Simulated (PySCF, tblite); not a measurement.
**C₅H₈Ge₂: geometry, infrared bands and NMR shifts**

Wanted: the infrared bands and NMR shifts of C₅H₈Ge₂ (`C#[C][Ge@@H]1[CH]=C[CH2][GeH2]1`), by calculation.

Programs: tblite 0.8.0 and PySCF 2.14.0, with density-fitted response routines of our own. Each step states its level of theory. These are calculated values for one molecule in the gas phase, unless marked as measured. Atoms are numbered from 0 throughout.

## 1. The molecule as given

15 atoms, charge 0, multiplicity 1; geometry from: force field or distance geometry start.

Bonds of the start (Å): C0–C1 1.20, C1–Ge2 1.87, Ge2–C3 1.93, C3–C4 1.28, C4–C5 1.45, C5–Ge6 1.96, Ge6–Ge2 2.46, C0–H7 1.06, Ge2–H8 1.52, C3–H9 1.12, C4–H10 1.16, C5–H11 1.11, C5–H12 1.13, Ge6–H13 1.52, Ge6–H14 1.54.

## 2. Relaxing the molecule with GFN2-xTB

Job settings and geometry (Å):

```
{"job": {"kind": "relax", "xc": "GFN2-xTB", "basis": "xTB"}, "charge": 0, "multiplicity": 1}
C      3.649400     0.011900    -0.882800
C      2.577800    -0.131300    -0.364000
Ge     0.920300    -0.348700     0.464400
C     -0.315200    -1.379100    -0.595800
C     -1.518700    -0.955000    -0.678000
C     -2.014500     0.261800    -0.060500
Ge    -0.555000     1.566300     0.012200
H      4.591500     0.160400    -1.344400
H      0.950100    -0.698900     1.941200
H      0.036300    -2.325400    -1.071600
H     -2.270700    -1.565000    -1.314100
H     -2.909200     0.692800    -0.565100
H     -2.266700    -0.006100     1.012200
H     -0.238500     2.221600    -1.317100
H     -0.641300     2.502500     1.235900
```

On the command line:

```sh
> OMP_NUM_THREADS=1 python probes_run.py task.json out
```

One launch serves the whole session: the jobs run in the order shown.

The log of the run:

```text
step      E/eV     max force
  0    -502.99337    4.340
  1    -503.24274    2.905
  2    -503.36327    1.237
  3    -503.36153    2.944
  4    -503.43092    0.597
  5    -503.44961    0.386
  6    -503.47871    0.527
  7    -503.49723    0.541
  8    -503.51350    0.321
  9    -503.52614    0.277
 10    -503.53670    0.357
 11    -503.54391    0.268
 12    -503.54829    0.165
 13    -503.55120    0.121
 14    -503.55392    0.171
 15    -503.55668    0.166
 16    -503.55951    0.154
 17    -503.56231    0.149
 18    -503.56490    0.125
 19    -503.56723    0.132
 20    -503.56965    0.152
 21    -503.57264    0.140
 22    -503.57623    0.160
 23    -503.57957    0.170
 24    -503.58190    0.128
 25    -503.58365    0.118
 26    -503.58569    0.143
 27    -503.58825    0.161
 28    -503.59056    0.167
 29    -503.59205    0.107
 30    -503.59325    0.094
 31    -503.59495    0.145
 32    -503.59749    0.188
 33    -503.60037    0.195
 34    -503.60257    0.125
 35    -503.60398    0.080
 36    -503.60502    0.101
 37    -503.60622    0.126
 38    -503.60771    0.115
 39    -503.60937    0.117
 40    -503.61101    0.143
 41    -503.61250    0.127
 42    -503.61405    0.137
 43    -503.61577    0.113
 44    -503.61782    0.181
 45    -503.62048    0.220
 46    -503.62314    0.180
 47    -503.62496    0.089
 48    -503.62599    0.067
 49    -503.62680    0.101
 50    -503.62793    0.140
 51    -503.62919    0.142
 52    -503.63028    0.113
 53    -503.63099    0.082
 54    -503.63147    0.052
 55    -503.63181    0.072
 56    -503.63232    0.086
 57    -503.63284    0.080
 58    -503.63346    0.075
 59    -503.63406    0.061
 60    -503.63457    0.048
 61    -503.63502    0.060
 62    -503.63557    0.061
 63    -503.63624    0.067
 64    -503.63692    0.067
 65    -503.63753    0.070
 66    -503.63822    0.078
 67    -503.63919    0.092
 68    -503.64056    0.090
 69    -503.64197    0.075
 70    -503.64295    0.066
 71    -503.64361    0.064
 72    -503.64418    0.063
 73    -503.64484    0.081
 74    -503.64574    0.107
 75    -503.64673    0.114
 76    -503.64762    0.067
 77    -503.64812    0.056
 78    -503.64849    0.051
 79    -503.64878    0.052
 80    -503.64926    0.058
 81    -503.64987    0.085
 82    -503.65078    0.117
 83    -503.65178    0.108
 84    -503.65254    0.056
 85    -503.65291    0.041
 86    -503.65306    0.030
 87    -503.65318    0.026
 88    -503.65332    0.028
 89    -503.65342    0.034
 90    -503.65349    0.036
 91    -503.65354    0.025
 92    -503.65362    0.018
 93    -503.65370    0.025
 94    -503.65381    0.023
 95    -503.65388    0.021
 96    -503.65392    0.020
 97    -503.65397    0.020
 98    -503.65405    0.025
 99    -503.65416    0.027
100    -503.65425    0.017
101    -503.65430    0.014
102    -503.65432    0.015
103    -503.65437    0.020
104    -503.65447    0.027
105    -503.65466    0.042
106    -503.65493    0.045
107    -503.65513    0.038
108    -503.65522    0.043
109    -503.65525    0.024
110    -503.65528    0.014
111    -503.65533    0.017
112    -503.65537    0.024
113    -503.65541    0.018
114    -503.65543    0.015
115    -503.65545    0.017
116    -503.65546    0.015
117    -503.65548    0.009
```

Step by step: (not every step is listed) (the energy doesn't fall at every step)

| step | energy from step 0 (eV) | largest force (eV/Å) |
| --- | --- | --- |
| 0 | 0.0000 | 4.3405 |
| 1 | -0.2494 | 2.9049 |
| 2 | -0.3699 | 1.2366 |
| 3 | -0.3682 | 2.9442 |
| 4 | -0.4375 | 0.5969 |
| 5 | -0.4562 | 0.3862 |
| 6 | -0.4853 | 0.5272 |
| 7 | -0.5039 | 0.5411 |
| 8 | -0.5201 | 0.3205 |
| 18 | -0.5715 | 0.1250 |
| 28 | -0.5972 | 0.1675 |
| 38 | -0.6143 | 0.1152 |
| 48 | -0.6326 | 0.0665 |
| 58 | -0.6401 | 0.0748 |
| 68 | -0.6472 | 0.0898 |
| 78 | -0.6551 | 0.0507 |
| 88 | -0.6599 | 0.0284 |
| 98 | -0.6607 | 0.0255 |
| 108 | -0.6618 | 0.0430 |
| 112 | -0.6620 | 0.0243 |
| 113 | -0.6620 | 0.0181 |
| 114 | -0.6621 | 0.0146 |
| 115 | -0.6621 | 0.0168 |
| 116 | -0.6621 | 0.0149 |
| 117 | -0.6621 | 0.0091 |

Close pairs (by a distance rule), those that changed most:

| bond | before (Å) | after (Å) | change (Å) |
| --- | --- | --- | --- |
| Ge2–Ge6 | 2.459 | 2.378 | -0.081 |
| C4–H10 | 1.159 | 1.087 | -0.071 |
| C3–C4 | 1.279 | 1.328 | +0.050 |
| C4–C5 | 1.452 | 1.498 | +0.047 |
| C5–H12 | 1.134 | 1.094 | -0.040 |
| C1–Ge2 | 1.866 | 1.904 | +0.038 |
| Ge6–H14 | 1.543 | 1.508 | -0.035 |
| C3–H9 | 1.116 | 1.081 | -0.035 |

The end geometry stands in the next job.

## 3. Vibrational analysis with GFN2-xTB

Job settings and geometry (Å):

```
{"job": {"kind": "ir", "xc": "GFN2-xTB", "basis": "xTB"}, "charge": 0, "multiplicity": 1}
C      3.547614    -0.048208    -1.214142
C      2.578748    -0.128188    -0.505668
Ge     1.001956    -0.224221     0.556426
C     -0.266773    -1.488918    -0.225841
C     -1.467355    -1.047206    -0.583441
C     -1.961520     0.359326    -0.433153
Ge    -0.574587     1.546383     0.366716
H      4.404732     0.013839    -1.823230
H      1.471561    -0.670774     1.924892
H     -0.015645    -2.528150    -0.385128
H     -2.187958    -1.729727    -1.027376
H     -2.272234     0.724674    -1.416294
H     -2.869495     0.346364     0.176844
H     -0.285506     2.696987    -0.562111
H     -1.107953     2.185810     1.623939
```

The log of the run:

```text
mode    cm-1     km/mol
  1      46.5      0.35
  2      66.6      0.47
  3      93.5      1.40
  4     224.3      8.72
  5     237.3      9.20
  6     247.6      7.69
  7     266.9      3.30
  8     319.3     37.69
  9     353.7      7.82
 10     468.6     35.01
 11     493.4    215.44
 12     508.0     41.98
 13     539.5    157.56
 14     580.1     12.82
 15     598.8     63.94
 16     641.1     10.30
 17     665.0     44.10
 18     672.3     98.17
 19     692.5    111.16
 20     736.4     92.65
 21     785.2     10.58
 22     840.6    246.32
 23     931.5      0.14
 24     972.9     17.58
 25    1101.6      6.87
 26    1135.2     15.85
 27    1230.4      5.74
 28    1304.3      4.61
 29    1436.0     11.97
 30    1646.0     51.17
 31    1873.8    405.30
 32    1901.0    373.43
 33    1973.6    628.60
 34    2178.6     10.72
 35    2914.8     35.34
 36    2942.4     24.06
 37    2983.2     87.39
 38    3044.2     58.44
 39    3340.6      0.01
```

Which atoms move in the most intense modes:

| cm⁻¹ | km/mol | atoms |
| --- | --- | --- |
| 493 | 215.4 | H13 37 %, H8 29 % |
| 540 | 157.6 | H14 65 %, H8 15 % |
| 672 | 98.2 | H7 36 %, H9 14 %, H10 12 % |
| 692 | 111.2 | H8 46 %, H7 32 % |
| 841 | 246.3 | H13 49 %, H14 48 % |
| 1874 | 405.3 | H8 92 % |
| 1901 | 373.4 | H14 54 %, H13 39 % |
| 1974 | 628.6 | H13 56 %, H14 42 % |

## 4. Shielding tensors: PBE0/pcSseg-1

Same as in step 3 but for these lines:

```diff
@@ -1,2 +1,2 @@
-{"job": {"kind": "ir", "xc": "GFN2-xTB", "basis": "xTB"}, "charge": 0, "multiplicity": 1}
+{"job": {"kind": "nmr", "xc": "PBE0", "basis": "pcSseg-1"}, "charge": 0, "multiplicity": 1}
 C      3.547614    -0.048208    -1.214142
```

Level: GIAO PBE0/pcSseg-1 NMR shielding, non-relativistic, gas phase.

The log of the run:

```text
coarse grid: 60512 points
cycle   1  E = -4347.9122149366  dE = -4.968e-01  |g| = 1.263e+00  |ddm| = 4.011e+00
cycle   2  E = -4347.8582729925  dE =  5.394e-02  |g| = 1.290e+00  |ddm| = 1.487e+00
cycle   3  E = -4348.0406073356  dE = -1.823e-01  |g| = 1.207e-01  |ddm| = 9.315e-01
cycle   4  E = -4348.0430636079  dE = -2.456e-03  |g| = 3.668e-02  |ddm| = 1.434e-01
cycle   5  E = -4348.0434291044  dE = -3.655e-04  |g| = 1.163e-02  |ddm| = 4.138e-02
cycle   6  E = -4348.0434577981  dE = -2.869e-05  |g| = 5.078e-03  |ddm| = 1.223e-02
cycle   7  E = -4348.0434638556  dE = -6.057e-06  |g| = 1.589e-03  |ddm| = 4.643e-03
final grid: 125096 points
cycle   8  E = -4348.0434567901  dE =  1.564e-06  |g| = 2.964e-03  |ddm| = 3.968e-03
cycle   9  E = -4348.0434485134  dE =  8.277e-06  |g| = 6.399e-03  |ddm| = 6.871e-03
cycle  10  E = -4348.0434589776  dE = -1.046e-05  |g| = 5.301e-04  |ddm| = 4.704e-03
cycle  11  E = -4348.0434590480  dE = -7.043e-08  |g| = 7.186e-05  |ddm| = 5.154e-04
cycle  12  E = -4348.0434590492  dE = -1.212e-09  |g| = 2.097e-05  |ddm| = 7.906e-05
cycle  13  E = -4348.0434590493  dE = -1.037e-10  |g| = 1.932e-06  |ddm| = 1.734e-05
converged SCF energy = -4348.0434590493

GIAO shielding tensors (ppm)
atom      isotropic    diamagn.    paramagn.     s11        s22        s33       span
  0 C       83.264     260.058    -176.794     -2.868      1.691    250.969    253.837
  1 C       99.103     267.289    -168.187      0.788      2.752    293.767    292.979
  2 Ge    1508.112    2752.330   -1244.218   1445.746   1505.736   1572.854    127.108
  3 C       50.667     258.588    -207.921    -52.464     53.925    150.539    203.003
  4 C       29.532     254.519    -224.988    -88.568     28.891    148.272    236.840
  5 C      162.729     251.514     -88.786    141.928    156.271    189.986     48.057
  6 Ge    1585.175    2753.961   -1168.786   1523.819   1561.351   1670.355    146.536
  7 H       29.861      33.294      -3.433     24.342     24.562     40.680     16.338
  8 H       26.708      26.763      -0.055     19.436     21.452     39.236     19.800
  9 H       25.185      30.666      -5.482     22.765     25.483     27.306      4.540
 10 H       24.460      29.490      -5.029     21.453     25.232     26.696      5.244
 11 H       29.409      29.670      -0.261     23.578     27.326     37.324     13.745
 12 H       29.516      29.196       0.320     23.471     27.441     37.636     14.165
 13 H       27.902      28.592      -0.690     21.308     21.890     40.508     19.200
 14 H       27.967      28.383      -0.416     21.031     21.873     40.997     19.965
```

Wall time 97 s (1 thread of Arm Neoverse N1, shared host); peak memory 1 GiB.

The references, computed at this level on geometries of the same kind, shield at (ppm): ¹H TMS 31.72, ¹³C TMS 186.9, ⁷³Ge GeMe4 1331. Their shielding less the atom's gives the shift. The references are single molecules in the gas phase.

| atoms | environment | σ (ppm) | δ (ppm) |
| --- | --- | --- | --- |
| C4 | alkene CH | 29.5 | 157.4 |
| C3 | alkene CH | 50.7 | 136.3 |
| C0 | terminal alkyne carbon | 83.3 | 103.7 |
| C1 | alkyne carbon | 99.1 | 87.8 |
| C5 | allylic sp3 CH2 bonded to Ge | 162.7 | 24.2 |
| H10 | hydrogen on an alkene CH | 24.46 | 7.26 |
| H9 | hydrogen on an alkene CH | 25.18 | 6.53 |
| H8 | hydrogen on a germanium bonded to 2 C, Ge, in a 5-membered ring | 26.71 | 5.01 |
| H13 | hydrogen on a germanium bonded to C, Ge, in a 5-membered ring | 27.90 | 3.82 |
| H14 | hydrogen on a germanium bonded to C, Ge, in a 5-membered ring | 27.97 | 3.75 |
| H11 | hydrogen on an allylic sp3 CH2 bonded to Ge | 29.41 | 2.31 |
| H12 | hydrogen on an allylic sp3 CH2 bonded to Ge | 29.52 | 2.20 |
| H7 | hydrogen on a terminal alkyne carbon | 29.86 | 1.86 |
| Ge2 | germanium bonded to 2 C, Ge, H, in a 5-membered ring | 1508 | -177 |
| Ge6 | germanium bonded to C, Ge, 2 H, in a 5-membered ring | 1585 | -254 |

The run also stored atomic charges by several schemes (e):

| atoms | Mulliken | IAO | Hirshfeld | ESP fit |
| --- | --- | --- | --- | --- |
| C0 | -0.32 | -0.20 | -0.10 | -0.40 |
| C1 | -0.16 | -0.29 | -0.16 | -0.09 |
| Ge2 | 0.66 | 0.54 | 0.29 | 0.35 |
| C3 | -0.43 | -0.41 | -0.15 | -0.35 |
| C4 | -0.11 | -0.11 | -0.04 | -0.11 |
| C5 | -0.45 | -0.50 | -0.15 | 0.07 |
| Ge6 | 0.18 | 0.36 | 0.25 | 0.03 |

Mayer bond orders: C0–C1 2.69, C1–Ge2 0.77, Ge2–C3 0.88, C3–C4 1.88, C4–C5 1.02, C5–Ge6 0.93, Ge6–Ge2 0.94.

Ring of atoms Ge2, C3, C4, C5, Ge6: NICS(0) -3.1, NICS(1) -3.6, NICS(1)zz -1.4 ppm (means of both faces).

The fields below are evaluated on a grid from the run's orbitals.

Frontier orbitals at PBE0/pcSseg-1, with the share of their density that lies nearest to each atom:

| orbital | energy (eV) | lies on |
| --- | --- | --- |
| HOMO | -7.45 | C0 18 %; Ge2, Ge6 about 15 % each; C1 12 % |
| LUMO | -0.26 | C4 25 %; C3 19 %; Ge2 11 % |

ELF in a plane through or near 5 of the atoms.

Ten even steps from ' ' (0.00) to '@' (1.00):
```
                                                        
                                                        
                                                        
                            ..    ..                    
                          ..--------::                  
                        ..----::==++::                  
            ::::::    ..====--##::--..                  
          ::++++++==::--##**--##--==::..                
        ..--**######**--++%%::..--##++####--            
        ::==##%%--::@@::..==--::##**%%@@@@@@            
        ..==##%%++++%%::..==..  ++**##@@@@%%            
        ..--++******==--##%%++**==**::::--..            
          ..======::....##==::%%::++--                  
              ..      ..##%%==**++%%##..                
                      --@@@@%%::::%%%%--                
                      ==@@@@%%..  ==++..                
                        ##%%==                          
                                                        
                                                        
                                                        
```
The map spans 14.3 Å across and 10.2 Å up, centred on the molecule. Atoms in the plane (x, y in Å): C1 (-2.6, 0.1), C3 (0.1, -1.5), Ge6 (0.8, 1.6), H9 (-0.2, -2.5), H12 (2.9, 0.1).

log10 of the density (e/Å³) in the same plane.

Ten even steps from ' ' (-4.0) to '@' (1.8):
```
                                                        
                          ..........                    
                        ..::::::::::....                
                      ..::----==------::                
                ......::--==++++++==--::..              
          ..::::::::::--==++******++==--..              
        ::::----------==++++##@@##++==--::..            
      ..----====++++++++++**%%@@##++++==--::..          
      ::--==++++******++******##****++++==--..          
    ..::==++****####********++++******##++==::          
    ..::====****####********++++********++==::          
      ::--==++++++++++++********##**++++==--..          
      ..::--==========++**##%%####**++==--::            
        ..::::--------==**####******++==::..            
            ........::==******++++++==--::              
                  ..::--++++++========::..              
                    ..::--==----::::::..                
                      ....::::....                      
                                                        
                                                        
```
The map spans 14.3 Å across and 10.2 Å up, centred on the molecule. Atoms in the plane (x, y in Å): C1 (-2.6, 0.1), C3 (0.1, -1.5), Ge6 (0.8, 1.6), H9 (-0.2, -2.5), H12 (2.9, 0.1).

On the surface of density 0.002 e/bohr³ the electrostatic potential runs from -0.89 V near C1 to 1.28 V near H7.

## 5. Summary of results

```
                                 quantity                                               value
strongest single infrared mode (GFN2-xTB)                               1974 cm⁻¹, 629 km/mol
             zero-point energy (GFN2-xTB)                                       61.5 kcal/mol
   ¹³C shifts against TMS (PBE0/pcSseg-1)                 157.4, 136.3, 103.7, 87.8, 24.2 ppm
    ¹H shifts against TMS (PBE0/pcSseg-1)  7.26, 6.53, 5.01, 3.82, 3.75, 2.31, 2.20, 1.86 ppm
⁷³Ge shifts against GeMe4 (PBE0/pcSseg-1)                                      -177, -254 ppm
    surface potential, least and greatest                                  -0.89 V and 1.28 V
```

Relaxing lowered the energy by 0.662 eV in 117 steps; the close pair that moved most is Ge2–Ge6, from 2.459 to 2.378 Å. No mode is imaginary among the 39: a minimum at this level. The strongest single mode, at 1974 cm⁻¹, moves mainly H13 and H14. GFN2-xTB is a fitted tight-binding method: band positions and strengths are rough. Its intensities can rank the bands wrongly. At PBE0/pcSseg-1: The widest tensor belongs to C1: span 293 ppm, with a paramagnetic part of -168 ppm. Spin-orbit coupling is left out, which matters for shieldings and couplings at and beside the heavy atoms.
